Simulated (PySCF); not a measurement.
**AlNH3OF (SMILES [NH2][Al]([OH])[F]) at 5 levels**

Wanted: a comparison of 5 runs (HF/STO-3G, M06-2X/6-31G*, B3LYP/6-31G*, PBE0/def2-SVP, TPSS/def2-SVPD) of AlNH3OF. 

The calculation is run with PySCF 2.14.0.

### 1 Starting point

AlNH3OF has 7 atoms, charge 0, and is taken as a singlet. As SMILES, `[NH2][Al]([OH])[F]`. The shape is that of a PBE0-D4/def2-TZVP optimisation. This is one conformer, not always the lowest.

Bond lengths: N1–Al2 1.755 Å, Al2–O3 1.685 Å, Al2–F4 1.644 Å, N1–H5 1.006 Å, N1–H6 1.006 Å, O3–H7 0.954 Å. Angles: N1–Al2–O3 124.9°, N1–Al2–F4 118.1°, O3–Al2–F4 117.0°, Al2–N1–H5 123.7°, Al2–N1–H6 125.7°, Al2–O3–H7 124.9°, H5–N1–H6 110.6°.

### 2 Energy and gradient at HF/STO-3G (run 1)

Input file run.py:

```python
import pyscf.grad
from pyscf import gto

mol = gto.Mole()
mol.atom = '''
N       -0.569800       0.926800      -0.530800
Al      -0.133300      -0.630000       0.151800
O        1.368400      -1.004200       0.819000
F       -1.265600      -1.822100       0.146500
H       -1.473200       1.130200      -0.925100
H        0.029600       1.732300      -0.586700
H        2.105200      -0.401000       0.879500
'''
mol.verbose = 3
mol.basis = 'sto-3g'
mol.max_memory = 1860
mol.build()

myscf = mol.RHF()
myscf.conv_tol = 1e-10
myscf.kernel()
if not myscf.converged:
    myscf = myscf.newton().run(myscf.mo_coeff, myscf.mo_occ)

etot = myscf.e_tot
print(f'total energy: {etot:.8f} hartree')
grad = myscf.Gradients().kernel()
myscf.analyze()
```

Launch:

```bash
$ OMP_NUM_THREADS=1 python run.py
```

Log:

```text
converged SCF energy = -466.481442885858
total energy: -466.48144289 hartree
--------------- RHF gradients ---------------
         x                y                z
0 N    -0.0117732035     0.0381921479    -0.0171276751
1 Al    -0.0002098685    -0.0050555790     0.0016365428
2 O     0.0452956307     0.0316136964     0.0055853966
3 F    -0.0210410434    -0.0206910143    -0.0005931695
4 H     0.0072488255    -0.0040081301     0.0039636174
5 H    -0.0043552668    -0.0090842429     0.0014984955
6 H    -0.0151650740    -0.0309668780     0.0050367923
----------------------------------------------
**** MO energy ****
MO #1   energy= -57.8110384185565  occ= 2
MO #2   energy= -25.7533430896158  occ= 2
MO #3   energy= -20.1180076279519  occ= 2
MO #4   energy= -15.1921416904572  occ= 2
MO #5   energy= -4.741555904238    occ= 2
MO #6   energy= -2.97234948928594  occ= 2
MO #7   energy= -2.97185890419615  occ= 2
MO #8   energy= -2.96984968762104  occ= 2
MO #9   energy= -1.36681902208886  occ= 2
MO #10  energy= -1.18314668854202  occ= 2
MO #11  energy= -1.01165866856288  occ= 2
MO #12  energy= -0.556174901510907 occ= 2
MO #13  energy= -0.551770015297521 occ= 2
MO #14  energy= -0.486524309130696 occ= 2
MO #15  energy= -0.399632135375199 occ= 2
MO #16  energy= -0.398765753908248 occ= 2
MO #17  energy= -0.386958578952904 occ= 2
MO #18  energy= -0.336709175221173 occ= 2
MO #19  energy= -0.336497592201165 occ= 2
MO #20  energy= -0.289842505084535 occ= 2
MO #21  energy= 0.402234492107189  occ= 0
MO #22  energy= 0.419457386012867  occ= 0
MO #23  energy= 0.63514900033002   occ= 0
MO #24  energy= 0.661577391477752  occ= 0
MO #25  energy= 0.751693665267089  occ= 0
MO #26  energy= 0.841157470253885  occ= 0
MO #27  energy= 0.902260609242038  occ= 0
 ** Mulliken atomic charges  **
charge of    0N =     -0.48054
charge of    1Al =      0.91184
charge of    2O =     -0.40925
charge of    3F =     -0.30649
charge of    4H =      0.09097
charge of    5H =      0.08706
charge of    6H =      0.10641
Dipole moment(X, Y, Z, Debye):  0.63521,  2.01549, -0.45393
```

It took 1.5 s on 1 thread of Intel Xeon at 2.70GHz, shared host; peak memory 0.12 GiB.

### 3 Energy and gradient at M06-2X/6-31G(d) (spherical functions) (run 2)

Input file input.py:

```python
import pyscf.grad
from pyscf import gto, dft

mol = gto.M(
    atom='''
N       -0.569800       0.926800      -0.530800
Al      -0.133300      -0.630000       0.151800
O        1.368400      -1.004200       0.819000
F       -1.265600      -1.822100       0.146500
H       -1.473200       1.130200      -0.925100
H        0.029600       1.732300      -0.586700
H        2.105200      -0.401000       0.879500
''',
    charge=0,
    max_memory=1860,
    basis='6-31g*',
    verbose=4,
)

myscf = dft.RKS(mol, xc='m06-2x')
myscf.grids.level = 5
myscf.conv_tol = 1e-10
myscf.kernel()
if not myscf.converged:
    myscf = myscf.newton().run(myscf.mo_coeff, myscf.mo_occ)

energy = myscf.e_tot
print(f'total energy: {energy:.8f} hartree')
grad = myscf.Gradients().kernel()
myscf.analyze()
```

Launch:

```bash
$ OMP_NUM_THREADS=1 python input.py
```

Log:

```text
PySCF version 2.14.0

[... 94 lines left out ...]
Nuclear Repulsion Energy =             160.681135597437191
[... 8 lines left out ...]
MO #3   energy= -19.618095186425   occ= 2
[... 6 lines left out ...]
MO #10  energy= -1.0886038511206   occ= 2
[... 6 lines left out ...]
MO #17  energy= -0.46066615779899  occ= 2
[... 6 lines left out ...]
MO #24  energy= 0.108734773425826  occ= 0
[... 6 lines left out ...]
MO #31  energy= 0.406302838222442  occ= 0
[... 6 lines left out ...]
MO #38  energy= 0.926831230267881  occ= 0
[... 6 lines left out ...]
MO #45  energy= 1.24776395765685   occ= 0
[... 6 lines left out ...]
MO #52  energy= 1.8086171884876    occ= 0
[... 6 lines left out ...]
MO #59  energy= 2.11518817198037   occ= 0
[... 6 lines left out ...]
MO #66  energy= 2.75863086191824   occ= 0
[... 37 lines left out ...]
pop of  2 O 2px           1.53999
pop of  2 O 2py           1.72766
pop of  2 O 2pz           1.84650
pop of  2 O 3px           0.00256
pop of  2 O 3py           0.00320
pop of  2 O 3pz           0.00507
pop of  2 O 3dxy          0.00403
pop of  2 O 3dyz          0.00154
pop of  2 O 3dz^2         0.00190
pop of  2 O 3dxz          0.00086
pop of  2 O 3dx2-y2       0.00146
pop of  3 F 1s            1.99999
pop of  3 F 2s            1.82594
pop of  3 F 3s            0.00131
pop of  3 F 2px           1.88186
pop of  3 F 2py           1.88137
pop of  3 F 2pz           1.90766
pop of  3 F 3px           0.00115
pop of  3 F 3py           0.00130
pop of  3 F 3pz           0.00122
pop of  3 F 3dxy          0.00341
pop of  3 F 3dyz          0.00110
pop of  3 F 3dz^2         0.00106
pop of  3 F 3dxz          0.00095
pop of  3 F 3dx2-y2       0.00185
pop of  4 H 1s            0.75956
pop of  4 H 2s            0.01103
pop of  5 H 1s            0.76590
pop of  5 H 2s            0.01087
pop of  6 H 1s            0.65082
pop of  6 H 2s            0.01309
 ** Mulliken atomic charges  **
charge of    0N =     -0.73874
charge of    1Al =      1.21051
charge of    2O =     -0.75032
charge of    3F =     -0.51017
charge of    4H =      0.22940
charge of    5H =      0.22323
charge of    6H =      0.33609
Dipole moment(X, Y, Z, Debye):  1.15950,  3.33970, -0.71259
```

It took 30 s on 1 thread of Intel Xeon at 2.70GHz, shared host; peak memory 0.69 GiB.

Runs 3 to 4 aren't shown in full; the table further down has their settings and results.

### 4 Energy and forces at TPSS/def2-SVPD (run 5)

Input file input.py:

```python
# [NH2][Al]([OH])[F]
import pyscf.grad
from pyscf import gto, dft

mol = gto.M(
    atom='''
N     -1.076766     1.751398    -1.003067
Al    -0.251900    -1.190527     0.286860
O      2.585901    -1.897663     1.547686
F     -2.391637    -3.443270     0.276845
H     -2.783945     2.135768    -1.748186
H      0.055936     3.273573    -1.108702
H      3.978251    -0.757780     1.662014
''',
    spin=0,
    max_memory=1860,
    basis='def2-svpd',
    unit='bohr',
    verbose=4,
)

mf = dft.RKS(mol, xc='tpss')
mf.conv_tol = 1e-10
mf.grids.level = 5
mf.kernel()
if not mf.converged:
    mf = mf.newton().run(mf.mo_coeff, mf.mo_occ)

e_tot = mf.e_tot
print(f'total energy: {e_tot:.8f} hartree')
grad = mf.Gradients().kernel()
dip = mf.dip_moment()
pop, q = mf.mulliken_pop()
```

Launch:

```bash
$ OMP_NUM_THREADS=1 python input.py
```

Log:

```text
PySCF version 2.14.0

[... 78 lines left out ...]
converged SCF energy = -474.027339014932
total energy: -474.02733901 hartree
[... 14 lines left out ...]
Dipole moment(X, Y, Z, Debye):  1.09351,  3.06003, -0.64138
[... 83 lines left out ...]
pop of  3 F 3dz^2         0.00037
pop of  3 F 3dxz          0.00037
pop of  3 F 3dx2-y2       0.00078
pop of  3 F 4dxy          0.00691
pop of  3 F 4dyz          0.00277
pop of  3 F 4dz^2         0.00194
pop of  3 F 4dxz          0.00239
pop of  3 F 4dx2-y2       0.00475
pop of  4 H 1s            0.75468
pop of  4 H 2s            0.19790
pop of  4 H 2px           0.02013
pop of  4 H 2py           0.00940
pop of  4 H 2pz           0.01466
pop of  4 H 3px           0.00810
pop of  4 H 3py           0.00868
pop of  4 H 3pz           0.05406
pop of  5 H 1s            0.75760
pop of  5 H 2s            0.21218
pop of  5 H 2px           0.01398
pop of  5 H 2py           0.01730
pop of  5 H 2pz           0.01269
pop of  5 H 3px          -0.02042
pop of  5 H 3py           0.05496
pop of  5 H 3pz           0.04852
pop of  6 H 1s            0.71541
pop of  6 H 2s            0.04882
pop of  6 H 2px           0.02502
pop of  6 H 2py           0.02351
pop of  6 H 2pz           0.01666
pop of  6 H 3px           0.00597
pop of  6 H 3py           0.00378
pop of  6 H 3pz           0.02170
 ** Mulliken atomic charges  **
charge of    0N =      0.10867
charge of    1Al =      1.20108
charge of    2O =     -0.67070
charge of    3F =     -0.61376
charge of    4H =     -0.06761
charge of    5H =     -0.09682
charge of    6H =      0.13914
```

Run time: 63 s. Hardware: 1 thread of Intel Xeon at 2.70GHz, shared host; peak memory 1.2 GiB.

### 5 All runs side by side

```tsv
run	level	integration grid	Cartesian functions	energy (Eh)	dipole moment (D)	HOMO energy (eV)	LUMO energy (eV)	wall time
1	HF/STO-3G	–	no	-466.481443	2.16	-7.89	10.95	1.5 s
2	M06-2X/6-31G* (spherical functions)	5	no	-474.077131	3.61	-8.80	0.53	30 s
3	B3LYP/6-31G* (Cartesian functions)	5	yes	-474.208510	3.52	-7.03	-0.44	23 s
4	PBE0/def2-SVP	5	no	-473.606079	3.58	-7.43	-0.10	26 s
5	TPSS/def2-SVPD	5	no	-474.027339	3.31	-6.44	-1.35	63 s
```

### 6 Outcome

| quantity | value |
| --- | --- |
| run 5: total energy | -474.02734 Eh |
| run 5: dipole moment | 3.31 D |
| run 5: HOMO energy | -6.44 eV |
| run 5: LUMO energy | -1.35 eV |
| run 5: HOMO–LUMO gap | 5.09 eV |
| run 5: largest force on an atom | 1.173 eV/Å |

What this shows: The dipole moment (its size) runs from 2.16 D (HF/STO-3G) to 3.61 D (M06-2X/6-31G*). The two ends differ in method and basis. The HOMO–LUMO gap runs from 5.09 eV (TPSS/def2-SVPD) to 18.83 eV (HF/STO-3G). Totals of different functionals can't be ranked against each other. In run 1 the basis is minimal, so the values are rough. All runs together took 2.4 min, the longest 63 s.
